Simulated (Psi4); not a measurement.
# C2H5NSi (SMILES C[SiH2]C#N): HSE06/cc-pVDZ

What is the vertical singlet–triplet gap of C2H5NSi at HSE06/cc-pVDZ? 

The results are computed with Psi4 1.11.

## (1) The molecule

C2H5NSi: 9 atoms, total charge 0, spin state singlet. As SMILES, `C[SiH2]C#N`. The shape is that of a PBE0-D4/def2-TZVP optimisation.

Bond lengths: C1–Si2 1.859 Å, Si2–C3 1.855 Å, C3–N4 1.152 Å, C1–H5 1.092 Å, C1–H6 1.092 Å, C1–H7 1.092 Å, Si2–H8 1.482 Å, Si2–H9 1.482 Å. Some angles: C1–Si2–C3 108.8°, Si2–C3–N4 178.8°, C1–Si2–H8 112.7°, C1–Si2–H9 112.7°, C3–Si2–H8 106.1°, C3–Si2–H9 106.1°, Si2–C1–H5 110.7°, Si2–C1–H6 110.7°, Si2–C1–H7 110.1°, H8–Si2–H9 110.0°.

## (2) Energy and forces at HSE06/cc-pVDZ

calc.py reads:

```python
import psi4

psi4.set_memory('1600 MB')
psi4.set_num_threads(1)
psi4.set_output_file('psi4.out', False)

geom = psi4.geometry("""
0 1
C     -0.672000     0.931100    -0.497500
Si    -0.146800    -0.554600     0.488300
C      1.638300    -0.910100     0.129800
N      2.747300    -1.112400    -0.107600
H     -0.554100     0.746100    -1.566800
H     -0.072800     1.803400    -0.229800
H     -1.721900     1.160400    -0.300900
H     -0.893300    -1.779400     0.117000
H     -0.236400    -0.330800     1.950300
symmetry c1
no_reorient
no_com
""")

psi4.set_options({
    'puream': True,
    'e_convergence': 1e-09,
    'd_convergence': 1e-08,
    'scf_type': 'pk',
    'dft_radial_points': 99,
    'dft_spherical_points': 590,
})

energy_value, wavefunction = psi4.gradient("hse06/cc-pVDZ", molecule=geom, return_wfn=True)
print('gradient / Eh bohr^-1')
print(energy_value.np.round(6))
print(f'energy = {wavefunction.energy():.10f} Eh')
```

Started as:

```console
$ python calc.py
```

psi4.out:

```text
[...]
  Running in c1 symmetry.
[...]
  Nuclear repulsion =  138.089028915188720
[...]
  Multiplicity = 1
[...]
  Nalpha       = 19
  Nbeta        = 19
[...]
    Number of basis functions: 85
[...]
   @RKS iter   1:  -422.93327488877577   -4.66006e-01   8.32861e-03 DIIS/ADIIS
[...]
   @RKS iter  11:  -423.20307067587783   -6.59384e-12   6.79028e-09 DIIS
[...]
    Orbital Energies [Eh]
    ---------------------
    Doubly Occupied:
       1A    -66.287953     2A    -14.384005     3A    -10.239624
       4A    -10.230495     5A     -5.351719     6A     -3.686746
       7A     -3.684574     8A     -3.684189     9A     -0.914890
      10A     -0.733609    11A     -0.587902    12A     -0.453945
      13A     -0.433032    14A     -0.415000    15A     -0.370109
      16A     -0.366655    17A     -0.351575    18A     -0.330309
      19A     -0.329114
[...]
  @RKS Final Energy:  -423.20307067587783
   => Energetics <=
    Nuclear Repulsion Energy =            138.0890289151887202
    One-Electron Energy =                -854.6219043426391409
    Two-Electron Energy =                 324.3853141505701387
    DFT Exchange-Correlation Energy =     -31.0555093989975219
    Empirical Dispersion Energy =           0.0000000000000000
    VV10 Nonlocal Energy =                  0.0000000000000000
    Total Energy =                       -423.2030706758778251
[...]
 Multipole Moments:
 ------------------------------------------------------------------------------------
     Multipole            Electronic (a.u.)      Nuclear  (a.u.)        Total (a.u.)
 ------------------------------------------------------------------------------------
 L = 1.  Multiply by 2.5417464519 to convert [e a0] to [Debye]
 Dipole X            :        -38.2330613           36.8405888           -1.3924726
 Dipole Y            :         26.6868384          -26.1264085            0.5604299
 Dipole Z            :         -7.2131980            7.2690205            0.0558226
 Magnitude           :                                                    1.5020578
[...]
  -Total Gradient:
     Atom            X                  Y                   Z
    ------   -----------------  -----------------  -----------------
       1        0.000492074048    -0.000550460217     0.000233061274
       2        0.001332797137     0.000582941382    -0.000987249420
       3        0.018713291459    -0.003291728096    -0.004089976473
       4       -0.025186275199     0.004627517509     0.005363294596
       5       -0.000677821419     0.001153526683     0.005605976780
       6       -0.003233484511    -0.004480178460    -0.001542623373
       7        0.005474187065    -0.001102565326    -0.001096775198
       8        0.002577246022     0.003820602338     0.001139558703
       9        0.000501437568    -0.000758615037    -0.004623727924
[...]
```

On the terminal:

```text
gradient / Eh bohr^-1
[[ 0.000492 -0.00055   0.000233]
 [ 0.001333  0.000583 -0.000987]
 [ 0.018713 -0.003292 -0.00409 ]
 [-0.025186  0.004628  0.005363]
 [-0.000678  0.001154  0.005606]
 [-0.003233 -0.00448  -0.001543]
 [ 0.005474 -0.001103 -0.001097]
 [ 0.002577  0.003821  0.00114 ]
 [ 0.000501 -0.000759 -0.004624]]
energy = -423.2030706759 Eh
```

Run time: 50 s. Hardware: 1 thread of Intel Xeon 6975P-C (Granite Rapids), shared host; peak memory 1 GiB.

## (3) The triplet: a single-point energy at UHSE06/cc-pVDZ

c2h5nsi.json reads:

```json
{
 "schema_name": "qcschema_input",
 "schema_version": 1,
 "molecule": {
  "schema_name": "qcschema_molecule",
  "schema_version": 2,
  "symbols": ["C", "Si", "C", "N", "H", "H", "H", "H", "H"],
  "geometry": [-1.26989596, 1.75952399, -0.94013875, -0.2774118, -1.04804211, 0.92275327, 3.09593831, -1.71983975, 0.24528645, 5.19164458, -2.10213134, -0.20333453, -1.04709725, 1.40992466, -2.96082289, -0.13757206, 3.40793209, -0.43425906, -3.25391941, 2.1928382, -0.56861859, -1.68809235, -3.36257867, 0.22109796, -0.44673126, -0.6251214, 3.68553286],
  "molecular_charge": 0,
  "molecular_multiplicity": 3,
  "fix_symmetry": "c1"
 },
 "driver": "energy",
 "model": {
  "method": "hse06",
  "basis": "cc-pVDZ"
 },
 "keywords": {
  "reference": "uks",
  "puream": true,
  "e_convergence": 1e-09,
  "d_convergence": 1e-08,
  "scf_type": "pk",
  "dft_radial_points": 99,
  "dft_spherical_points": 590,
  "maxiter": 100,
  "scf_properties": ["LOWDIN_CHARGES", "MAYER_INDICES", "DIPOLE"]
 }
}
```

Started as:

```console
$ psi4 --qcschema c2h5nsi.json -n 1 --memory 1600MB
```

stdout:

```text
[...]
  Running in c1 symmetry.
[...]
  Nuclear repulsion =  138.089028961511303
[...]
  Multiplicity = 3
[...]
  Nalpha       = 20
  Nbeta        = 18
[...]
    Number of basis functions: 85
[...]
   @UKS iter   1:  -422.43193311262110    3.53356e-02   1.03232e-02 ADIIS/DIIS
[...]
   @UKS iter  21:  -422.97867091538876   -5.45697e-12   8.06723e-09 DIIS
[...]
   @S^2 Observed:                2.005519707E+00
[...]
    Orbital Energies [Eh]
    ---------------------
    Alpha Occupied:
       1A    -66.279016     2A    -14.411640     3A    -10.272648
       4A    -10.220982     5A     -5.340521     6A     -3.675506
       7A     -3.673800     8A     -3.673065     9A     -0.992777
      10A     -0.727029    11A     -0.591867    12A     -0.462730
      13A     -0.449777    14A     -0.426313    15A     -0.416034
      16A     -0.390907    17A     -0.378402    18A     -0.344768
      19A     -0.341299    20A     -0.118403
    Alpha Virtual:
      21A     -0.027660    22A      0.033511    23A      0.051655
      24A      0.088696    25A      0.095478    26A      0.096727
[...]
  @UKS Final Energy:  -422.97867091538876
   => Energetics <=
    Nuclear Repulsion Energy =            138.0890289615113034
    One-Electron Energy =                -854.2358704585464011
    Two-Electron Energy =                 324.2523994956130764
    DFT Exchange-Correlation Energy =     -31.0842289139667614
    Empirical Dispersion Energy =           0.0000000000000000
    VV10 Nonlocal Energy =                  0.0000000000000000
    Total Energy =                       -422.9786709153887614
[...]
 Multipole Moments:
 ------------------------------------------------------------------------------------
     Multipole            Electronic (a.u.)      Nuclear  (a.u.)        Total (a.u.)
 ------------------------------------------------------------------------------------
 L = 1.  Multiply by 2.5417464519 to convert [e a0] to [Debye]
 Dipole X            :          5.1738524           -6.0854463           -0.9115940
 Dipole Y            :         -2.9732265            3.4277233            0.4544968
 Dipole Z            :          0.4956503           -0.5283780           -0.0327277
 Magnitude           :                                                    1.0191379
[...]
```

The result, in JSON:

```text
{
 "driver": "energy",
 "model": {
  "method": "hse06",
  "basis": "cc-pVDZ"
 },
 "success": true,
 "return_result": -422.97867091538876,
 "properties": {
  "calcinfo_nbasis": 85,
  "calcinfo_nmo": 85,
  "calcinfo_nalpha": 20,
  "calcinfo_nbeta": 18,
  "calcinfo_natom": 9,
  "nuclear_repulsion_energy": 138.0890289615113,
  "return_energy": -422.97867091538876,
  "scf_one_electron_energy": -854.2358704585464,
  "scf_two_electron_energy": 324.2523994956131,
  "scf_xc_energy": -31.08422891396676,
  "scf_dipole_moment": [-0.9115939590574484, 0.4544968099814386, -0.032727717050248684],
  "scf_total_energy": -422.97867091538876,
  "scf_iterations": 21
 }
}
```

Wall time 68 s (1 thread of Intel Xeon 6975P-C (Granite Rapids), shared host); peak memory 1 GiB.

## (4) What came out

Level: HSE06/cc-pVDZ.

| quantity | value |
| --- | --- |
| singlet: total energy | -423.20307 Eh |
| singlet: dipole moment | 3.82 D |
| singlet: HOMO energy | -8.96 eV |
| singlet: LUMO energy | -0.51 eV |
| singlet: HOMO–LUMO gap | 8.44 eV |
| singlet: largest force on an atom | 1.345 eV/Å |
| triplet: total energy | -422.97867 Eh |
| triplet: dipole moment | 2.59 D |
| triplet: HOMO energy (highest over α and β) | -3.22 eV |
| triplet: ⟨S²⟩ | 2.006 |
| vertical energy of the triplet above the singlet | 6.106 eV |

In words: At this shape the triplet lies 6.11 eV (589 kJ/mol) above the singlet. The largest force (singlet) is 1.35 eV/Å: the shape isn't a stationary point for this species at this level.
